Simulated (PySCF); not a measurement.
# Si₃H₈O: a tour of settings

Which settings matter for Si₃H₈O (`[SiH3]O[SiH2][SiH3]`), and how do bad ones show?

Computed with PySCF 2.14.0, with density-fitted response routines of our own, on a single molecule, in the gas phase or a continuum. Atoms are numbered from 0 throughout.

### 1 Starting geometry

12 atoms, charge 0, multiplicity 1; geometry from: GFN2-xTB.

Bonds of the start (Å): Si0–O1 1.61, O1–Si2 1.63, Si2–Si3 2.30, Si0–H4 1.46, Si0–H5 1.46, Si0–H6 1.46, Si2–H7 1.47, Si2–H8 1.47, Si3–H9 1.47, Si3–H10 1.47, Si3–H11 1.47.

### 2 Shielding tensors: PBE0/pcSseg-1

The job: settings as JSON, then the geometry in Å.

```
{"job": {"kind": "nmr", "xc": "PBE0", "basis": "pcSseg-1"}, "charge": 0, "multiplicity": 1}
Si     2.386435     0.399598     0.114425
O      0.861778    -0.131470     0.107003
Si    -0.500139    -1.019364     0.114899
Si    -2.231714     0.455931    -0.232818
H      2.666258     0.832153    -1.252940
H      3.263666    -0.694755     0.526432
H      2.405159     1.503566     1.071356
H     -0.314496    -2.042303    -0.924041
H     -0.497233    -1.717391     1.407891
H     -3.516207    -0.256090    -0.227056
H     -2.173001     1.163535    -1.518689
H     -2.349309     1.505904     0.787512
```

With the program's defaults for keys left out, this is: GIAO PBE0/pcSseg-1 NMR shielding, non-relativistic, gas phase.

Launch:

```console
$ OMP_NUM_THREADS=1 python probes_run.py task.json out
```

This one command runs all jobs of the session in turn.

Output:

```text
coarse grid: 10920 points
cycle   1  E = -947.9335035991  dE =  1.003e-01  |g| = 7.580e-01  |ddm| = 3.051e+00
cycle   2  E = -947.7244095494  dE =  2.091e-01  |g| = 1.285e+00  |ddm| = 1.710e+00
cycle   3  E = -948.0323629989  dE = -3.080e-01  |g| = 6.471e-02  |ddm| = 1.282e+00
cycle   4  E = -948.0332291356  dE = -8.661e-04  |g| = 1.959e-02  |ddm| = 9.506e-02
cycle   5  E = -948.0333230844  dE = -9.395e-05  |g| = 2.201e-03  |ddm| = 2.781e-02
cycle   6  E = -948.0333243887  dE = -1.304e-06  |g| = 7.420e-04  |ddm| = 3.653e-03
final grid: 89968 points
cycle   7  E = -948.0645519732  dE = -5.726e-06  |g| = 6.426e-03  |ddm| = 1.012e-02
cycle   8  E = -948.0645416692  dE =  1.030e-05  |g| = 9.981e-03  |ddm| = 1.085e-02
cycle   9  E = -948.0645584476  dE = -1.678e-05  |g| = 3.668e-04  |ddm| = 7.097e-03
cycle  10  E = -948.0645584721  dE = -2.445e-08  |g| = 4.203e-05  |ddm| = 4.117e-04
cycle  11  E = -948.0645584724  dE = -3.877e-10  |g| = 8.560e-06  |ddm| = 5.845e-05
converged SCF energy = -948.0645584724

GIAO shielding tensors (ppm)
atom      isotropic    diamagn.    paramagn.     s11        s22        s33       span
  0 Si     392.031     880.108    -488.077    356.002    357.051    463.039    107.038
  1 O      351.989     398.447     -46.458    253.722    397.202    405.043    151.321
  2 Si     377.242     879.657    -502.415    307.920    360.569    463.238    155.319
  3 Si     470.113     880.486    -410.373    454.421    471.822    484.097     29.676
  4 H       26.644      29.538      -2.893     23.104     25.198     31.631      8.527
  5 H       26.648      28.868      -2.220     23.339     25.037     31.567      8.229
  6 H       26.650      29.620      -2.970     23.071     25.240     31.638      8.567
  7 H       26.054      29.214      -3.159     22.460     25.179     30.523      8.063
  8 H       26.051      29.187      -3.136     22.457     25.151     30.545      8.089
  9 H       28.567      28.656      -0.090     25.590     25.871     34.239      8.649
 10 H       28.166      29.518      -1.352     25.161     26.074     33.263      8.103
 11 H       28.157      29.501      -1.343     25.145     26.060     33.268      8.123
```

Wall time 17 s (1 thread of Arm Neoverse N1, shared host); peak memory 0.64 GiB.

The references, computed at this level on geometries of the same kind, shield at (ppm): 1H TMS 31.72, 29Si TMS 349.2, 17O H2O 336.1. Their shielding less the atom's gives the shift. The references are single molecules in the gas phase, so shifts against H2O, NH3 or PH3 are not on the usual liquid scales. Atoms listed in one row are averaged.

| atoms | environment | σ (ppm) | δ (ppm) |
| --- | --- | --- | --- |
| H7, H8 | hydrogen on a silicon bonded to O, Si | 26.05 | 5.66 |
| H4, H5, H6 | hydrogen on a silicon bonded to O | 26.65 | 5.07 |
| H9, H10, H11 | hydrogen on a silicon bonded to Si | 28.30 | 3.42 |
| Si2 | silicon bonded to O, Si, 2 H | 377.2 | -28.1 |
| Si0 | silicon bonded to O, 3 H | 392.0 | -42.9 |
| Si3 | silicon bonded to Si, 3 H | 470.1 | -121.0 |
| O1 | oxygen bonded to 2 Si | 352.0 | -15.9 |

Charges from the same density, by scheme (e):

| atoms | Mulliken | IAO | Hirshfeld | ESP fit |
| --- | --- | --- | --- | --- |
| Si0 | 0.74 | 0.90 | 0.40 | 0.61 |
| O1 | -0.72 | -0.90 | -0.31 | -0.40 |
| Si2 | 0.63 | 0.75 | 0.33 | 0.46 |
| Si3 | 0.12 | 0.26 | 0.21 | 0.12 |

Mayer bond orders: Si0–O1 0.94, O1–Si2 0.90, Si2–Si3 0.91.

### 3 TDDFT and polarisability: PBE0/def2-SVPD

Same as in step 2 but for these lines:

```diff
@@ -1,2 +1,2 @@
-{"job": {"kind": "nmr", "xc": "PBE0", "basis": "pcSseg-1"}, "charge": 0, "multiplicity": 1}
+{"job": {"kind": "uv", "xc": "PBE0", "basis": "def2-SVPD", "nstates": 6, "ntriplets": 2}, "charge": 0, "multiplicity": 1}
 Si     2.386435     0.399598     0.114425
```

Method: TDDFT PBE0/def2-SVPD, vertical, gas phase, core orbitals frozen in the response.

Output:

```text
coarse grid: 10920 points
cycle   1  E = -947.5592632490  dE =  8.669e-02  |g| = 7.098e-01  |ddm| = 3.897e+00
cycle   2  E = -947.3430492553  dE =  2.162e-01  |g| = 1.256e+00  |ddm| = 1.966e+00
cycle   3  E = -947.6536398413  dE = -3.106e-01  |g| = 5.322e-02  |ddm| = 1.257e+00
cycle   4  E = -947.6543385757  dE = -6.987e-04  |g| = 1.841e-02  |ddm| = 1.710e-01
cycle   5  E = -947.6544705751  dE = -1.320e-04  |g| = 2.269e-03  |ddm| = 4.693e-02
cycle   6  E = -947.6544722518  dE = -1.677e-06  |g| = 5.805e-04  |ddm| = 5.691e-03
final grid: 89968 points
cycle   7  E = -947.7764668418  dE = -5.278e-06  |g| = 5.492e-03  |ddm| = 4.120e-02
cycle   8  E = -947.7764574722  dE =  9.370e-06  |g| = 8.942e-03  |ddm| = 1.340e-02
cycle   9  E = -947.7764723138  dE = -1.484e-05  |g| = 1.963e-04  |ddm| = 8.561e-03
cycle  10  E = -947.7764723275  dE = -1.373e-08  |g| = 3.483e-05  |ddm| = 5.152e-04
cycle  11  E = -947.7764723279  dE = -4.482e-10  |g| = 7.929e-06  |ddm| = 1.030e-04
converged SCF energy = -947.7764723279

Static polarisability (au): isotropic 86.027, principal 76.124 82.830 99.126

Singlet excitations
state   eV       nm        f      main configurations
  1   6.2237    199.2   0.01680   H->L 0.98
  2   6.5950    188.0   0.00372   H-1->L 0.98
  3   7.0617    175.6   0.02701   H->L+1 0.95
  4   7.3806    168.0   0.01735   H->L+2 0.80, H-2->L 0.08
  5   7.5635    163.9   0.02658   H-1->L+1 0.51, H->L+3 0.41
  6   7.6792    161.5   0.01037   H-2->L 0.55, H->L+4 0.18, H->L+5 0.09

Triplet excitations (Tamm-Dancoff, eV): 5.6184 6.1305
```

Run time: 22 s. Hardware: 1 thread of Arm Neoverse N1, shared host; peak memory 0.69 GiB.

The orbitals next to the gap, with their largest atomic shares:

| orbital | eV | atoms |
| --- | --- | --- |
| HOMO−3 | -9.64 | Si3 26 %, H10 16 %, H11 14 % |
| HOMO−2 | -9.47 | Si0 25 %, H5 20 %, O1 14 % |
| HOMO−1 | -8.51 | O1 34 %, Si2 15 %, Si0 13 % |
| HOMO | -8.07 | O1 25 %, Si3 23 %, Si2 21 % |
| LUMO | -0.56 | Si2 28 %, Si3 18 %, Si0 12 % |
| LUMO+1 | 0.15 | Si3 34 %, Si2 29 %, H10 8 % |
| LUMO+2 | 0.43 | Si3 32 %, Si2 17 %, Si0 14 % |

With each of the 6 states as a Gaussian band of 0.4 eV half-width at 1/e, the curve within the window shown has maxima at 197 nm (ε 770), 167 nm (ε 2,400) L/(mol cm). Beyond the last state computed it falls off for lack of states. The curve at chosen wavelengths:

(nm, ε (L/mol/cm)): (155, 685), (158, 1289), (160, 1711), (163, 2200), (165, 2369), (168, 2387), (171, 2204), (173, 2015), (176, 1680), (178, 1444), (181, 1118), (184, 877), (186, 779), (189, 722), (191, 727), (194, 759), (197, 772), (199, 755), (202, 684), (204, 611), (207, 482), (210, 351), (212, 272), (215, 176), (217, 126), (220, 73)

Further results of this job:

| property | computed |
| --- | --- |
| dipole moment (D) | 0.27 |
| polarisability (Å³) | 12.75 |
| HOMO–LUMO gap (eV) | 7.51 |
| −ε(HOMO) (eV) | 8.07 |

### 4 Chemical shifts: B3LYP/pcSseg-1

Same as in step 3 but for these lines:

```diff
@@ -1,2 +1,2 @@
-{"job": {"kind": "uv", "xc": "PBE0", "basis": "def2-SVPD", "nstates": 6, "ntriplets": 2}, "charge": 0, "multiplicity": 1}
+{"job": {"kind": "nmr", "xc": "B3LYP", "basis": "pcSseg-1", "pop": true, "scf": {"damp": 0.3}}, "charge": 0, "multiplicity": 1}
 Si     2.386435     0.399598     0.114425
```

Method: GIAO B3LYP/pcSseg-1 NMR shielding, non-relativistic, gas phase.

Output:

```text
damping 0.30 in the first 6 cycles
final grid: 89968 points
cycle   1  E = -948.4796087554  dE =  1.137e-01  |g| = 8.426e-01  |ddm| = 3.074e+00
cycle   2  E = -948.4891973643  dE = -9.589e-03  |g| = 7.923e-01  |ddm| = 1.190e+00
cycle   3  E = -948.5077993427  dE = -1.860e-02  |g| = 7.468e-01  |ddm| = 1.113e+00
cycle   4  E = -948.5139076049  dE = -6.108e-03  |g| = 6.996e-01  |ddm| = 1.052e+00
cycle   5  E = -948.5286282626  dE = -1.472e-02  |g| = 6.579e-01  |ddm| = 9.990e-01
cycle   6  E = -948.3260851649  dE =  2.025e-01  |g| = 1.216e+00  |ddm| = 1.583e+00
cycle   7  E = -947.9576233790  dE =  3.685e-01  |g| = 2.002e+00  |ddm| = 2.164e+00
cycle   8  E = -948.5961728893  dE = -6.385e-01  |g| = 1.522e-01  |ddm| = 9.951e-01
cycle   9  E = -948.6006414270  dE = -4.469e-03  |g| = 5.227e-03  |ddm| = 1.300e-01
cycle  10  E = -948.6006465584  dE = -5.131e-06  |g| = 2.389e-03  |ddm| = 9.208e-03
cycle  11  E = -948.6006478189  dE = -1.260e-06  |g| = 4.721e-04  |ddm| = 2.964e-03
cycle  12  E = -948.6006478741  dE = -5.519e-08  |g| = 5.946e-05  |ddm| = 5.980e-04
cycle  13  E = -948.6006478748  dE = -7.149e-10  |g| = 1.920e-05  |ddm| = 8.287e-05
converged SCF energy = -948.6006478748

GIAO shielding tensors (ppm)
atom      isotropic    diamagn.    paramagn.     s11        s22        s33       span
  0 Si     385.495     879.876    -494.381    350.391    351.441    454.654    104.263
  1 O      345.791     398.783     -52.993    249.236    390.361    397.775    148.539
  2 Si     368.278     879.562    -511.285    299.774    353.766    451.294    151.520
  3 Si     456.595     880.222    -423.627    439.612    458.204    471.968     32.356
  4 H       26.840      29.799      -2.959     23.319     25.398     31.802      8.483
  5 H       26.842      29.113      -2.271     23.557     25.239     31.731      8.174
  6 H       26.847      29.883      -3.036     23.288     25.441     31.812      8.524
  7 H       26.281      29.484      -3.202     22.720     25.399     30.724      8.005
  8 H       26.279      29.455      -3.177     22.717     25.372     30.747      8.030
  9 H       28.746      28.814      -0.068     25.880     26.131     34.227      8.348
 10 H       28.369      29.816      -1.446     25.471     26.346     33.291      7.820
 11 H       28.360      29.796      -1.436     25.455     26.331     33.295      7.840
```

Run time: 19 s. Hardware: 1 thread of Arm Neoverse N1, shared host; peak memory 0.61 GiB.

This run: δ Si2 -33.8, Si0 -51.0, Si3 -122.1, O1 -10.0, H7 5.55, H4 4.98 ppm (means over like atoms).

### 5 Ultraviolet spectrum: KT2/Sadlej pVTZ

Same as in step 4 but for these lines:

```diff
@@ -1,2 +1,2 @@
-{"job": {"kind": "nmr", "xc": "B3LYP", "basis": "pcSseg-1", "pop": true, "scf": {"damp": 0.3}}, "charge": 0, "multiplicity": 1}
+{"job": {"kind": "uv", "xc": "KT2", "basis": "Sadlej pVTZ", "nstates": 25, "ntriplets": 2, "tda": false, "scf": {"diis": false, "max_cycle": 60}}, "charge": 0, "multiplicity": 1}
 Si     2.386435     0.399598     0.114425
```

Method: TDDFT KT2/Sadlej pVTZ, vertical, gas phase, core orbitals frozen in the response.

Output:

```text
final grid: 89968 points
cycle   1  E = -957.1196235474  dE =  2.550e-01  |g| = 9.074e-01  |ddm| = 7.927e+00
cycle   2  E = -956.0265589748  dE =  1.093e+00  |g| = 2.378e+00  |ddm| = 3.007e+00
cycle   3  E = -954.2691155195  dE =  1.757e+00  |g| = 3.463e+00  |ddm| = 6.304e+00
cycle   4  E = -935.6269591114  dE =  1.864e+01  |g| = 4.169e+00  |ddm| = 2.348e+01
cycle   5  E = -882.3897129429  dE =  5.324e+01  |g| = 1.525e+01  |ddm| = 1.515e+02
cycle   6  E = -882.0910816979  dE =  2.986e-01  |g| = 8.504e+00  |ddm| = 1.849e+02
cycle   7  E = -768.1883224089  dE =  1.139e+02  |g| = 1.504e+01  |ddm| = 2.241e+02
cycle   8  E = -693.2133989992  dE =  7.497e+01  |g| = 1.280e+01  |ddm| = 6.309e+02
cycle   9  E = -748.2114211857  dE = -5.500e+01  |g| = 1.333e+01  |ddm| = 6.748e+02
cycle  10  E = -700.0418423986  dE =  4.817e+01  |g| = 1.284e+01  |ddm| = 6.675e+02
[... 40 cycles left out ...]
cycle  51  E = -599.7681994780  dE =  1.293e+02  |g| = 1.516e+01  |ddm| = 6.448e+02
cycle  52  E = -729.0763245060  dE = -1.293e+02  |g| = 1.523e+01  |ddm| = 6.448e+02
cycle  53  E = -599.7681994780  dE =  1.293e+02  |g| = 1.516e+01  |ddm| = 6.448e+02
cycle  54  E = -729.0763245059  dE = -1.293e+02  |g| = 1.523e+01  |ddm| = 6.448e+02
cycle  55  E = -599.7681994781  dE =  1.293e+02  |g| = 1.516e+01  |ddm| = 6.448e+02
cycle  56  E = -729.0763245061  dE = -1.293e+02  |g| = 1.523e+01  |ddm| = 6.448e+02
cycle  57  E = -599.7681994780  dE =  1.293e+02  |g| = 1.516e+01  |ddm| = 6.448e+02
cycle  58  E = -729.0763245060  dE = -1.293e+02  |g| = 1.523e+01  |ddm| = 6.448e+02
cycle  59  E = -599.7681994780  dE =  1.293e+02  |g| = 1.516e+01  |ddm| = 6.448e+02
cycle  60  E = -729.0763245060  dE = -1.293e+02  |g| = 1.523e+01  |ddm| = 6.448e+02
SCF not converged, last energy = -729.0763245060
```

Wall time 2.8 min (1 thread of Arm Neoverse N1, shared host); peak memory 0.5 GiB.

Why it failed: The SCF swings between two densities 129.31 Eh apart: plain iteration without DIIS overshoots. The remedy is to turn DIIS on. Numbers printed on the way are no properties of the molecule.

### 6 NMR shieldings: wB97X/STO-3G in acetonitrile

Same as in step 5 but for these lines:

```diff
@@ -1,2 +1,2 @@
-{"job": {"kind": "uv", "xc": "KT2", "basis": "Sadlej pVTZ", "nstates": 25, "ntriplets": 2, "tda": false, "scf": {"diis": false, "max_cycle": 60}}, "charge": 0, "multiplicity": 1}
+{"job": {"kind": "nmr", "xc": "wB97X", "basis": "STO-3G", "solvent": "acetonitrile", "pop": true}, "charge": 0, "multiplicity": 1}
 Si     2.386435     0.399598     0.114425
```

Method: GIAO wB97X/STO-3G NMR shielding, non-relativistic, IEF-PCM acetonitrile.

Output:

```text
coarse grid: 10920 points
cycle   1  E = -937.2872678006  dE = -3.176e-01  |g| = 5.561e-01  |ddm| = 3.690e+00
cycle   2  E = -937.3452667860  dE = -5.800e-02  |g| = 4.568e-01  |ddm| = 1.517e+00
cycle   3  E = -937.4051130444  dE = -5.985e-02  |g| = 1.899e-02  |ddm| = 6.467e-01
cycle   4  E = -937.4053137195  dE = -2.007e-04  |g| = 3.790e-03  |ddm| = 4.579e-02
cycle   5  E = -937.4053216626  dE = -7.943e-06  |g| = 6.548e-04  |ddm| = 9.589e-03
final grid: 89968 points
cycle   6  E = -937.3742109087  dE = -3.646e-05  |g| = 1.430e-03  |ddm| = 1.565e-02
cycle   7  E = -937.3742115026  dE = -5.938e-07  |g| = 5.708e-04  |ddm| = 2.955e-03
cycle   8  E = -937.3742116021  dE = -9.955e-08  |g| = 1.060e-04  |ddm| = 9.658e-04
cycle   9  E = -937.3742116065  dE = -4.400e-09  |g| = 2.198e-05  |ddm| = 1.954e-04
cycle  10  E = -937.3742116069  dE = -3.988e-10  |g| = 3.122e-06  |ddm| = 8.381e-05
converged SCF energy = -937.3742116069

GIAO shielding tensors (ppm)
atom      isotropic    diamagn.    paramagn.     s11        s22        s33       span
  0 Si     581.386     868.941    -287.555    531.051    536.331    676.777    145.726
  1 O      535.195     391.611     143.584    243.420    677.477    684.688    441.268
  2 Si     566.105     869.974    -303.869    498.429    530.076    669.810    171.381
  3 Si     633.255     870.368    -237.113    618.711    634.591    646.464     27.754
  4 H       30.944      32.655      -1.711     26.511     28.689     37.632     11.121
  5 H       31.048      31.841      -0.793     26.853     28.396     37.895     11.042
  6 H       30.894      32.734      -1.840     26.415     28.738     37.529     11.113
  7 H       30.888      32.782      -1.894     26.519     28.400     37.744     11.225
  8 H       30.870      32.752      -1.882     26.470     28.395     37.745     11.275
  9 H       31.953      30.450       1.502     27.958     28.807     39.092     11.134
 10 H       31.788      32.154      -0.366     27.783     29.335     38.246     10.463
 11 H       31.779      32.131      -0.352     27.756     29.326     38.255     10.499
```

It took 6.7 s on 1 thread of Arm Neoverse N1, shared host; peak memory 0.36 GiB.

This run: σ Si2 566.1, Si0 581.4, Si3 633.3, O1 535.2, H7 30.88, H4 30.96 ppm (means over like atoms).

### 7 Comparing the runs: NMR shifts

Isotropic shieldings (ppm), means over like atoms, with basis size and wall time:

| run | H7 | H4 | H9 | Si2 | Si0 | Si3 | O1 | functions | time |
| --- | --- | --- | --- | --- | --- | --- | --- | --- | --- |
| PBE0/pcSseg-1 | 26.05 | 26.65 | 28.30 | 377.2 | 392.0 | 470.1 | 352.0 | 129 | 17 s |
| B3LYP/pcSseg-1 | 26.28 | 26.84 | 28.49 | 368.3 | 385.5 | 456.6 | 345.8 | 129 | 19 s |
| wB97X/STO-3G in acetonitrile | 30.88 | 30.96 | 31.84 | 566.1 | 581.4 | 633.3 | 535.2 | 40 | 6.7 s |

### 8 Results

| quantity | value |
| --- | --- |
| 1H shifts against TMS (PBE0/pcSseg-1) | 5.66, 5.07, 3.42 ppm |
| 29Si shifts against TMS (PBE0/pcSseg-1) | -28.1, -42.9, -121.0 ppm |
| 17O shifts against H2O (PBE0/pcSseg-1) | -15.9 ppm |
| lowest singlet (PBE0/def2-SVPD) | 6.22 eV (199 nm), f = 0.017 |
| brightest single state of those computed | state 3, 7.06 eV, f = 0.027 |
| lowest triplet | 5.62 eV |
| range of the shielding of Si2 | 368.3 to 566.1 ppm |
| property runs in this session | 5, of which 1 failed and 1 gave unsound results |

What this shows: Single values in the summary come from the first run of each kind that ended normally (PBE0/pcSseg-1; PBE0/def2-SVPD), which need not be the best level. The first singlet state (HOMO→LUMO 0.98) lies at 6.22 eV and is weak; of the 6 states computed, the strongest absorption comes from state 3 at 7.06 eV. The lowest triplet lies 0.61 eV below the lowest singlet (triplets in Tamm-Dancoff, singlets in full TDDFT). Across the 3 runs the shielding of Si2 moves most, between 368.3 (B3LYP/pcSseg-1) and 566.1 ppm (wB97X/STO-3G in acetonitrile). A minimal basis is unusable for shieldings, so that end is no result.
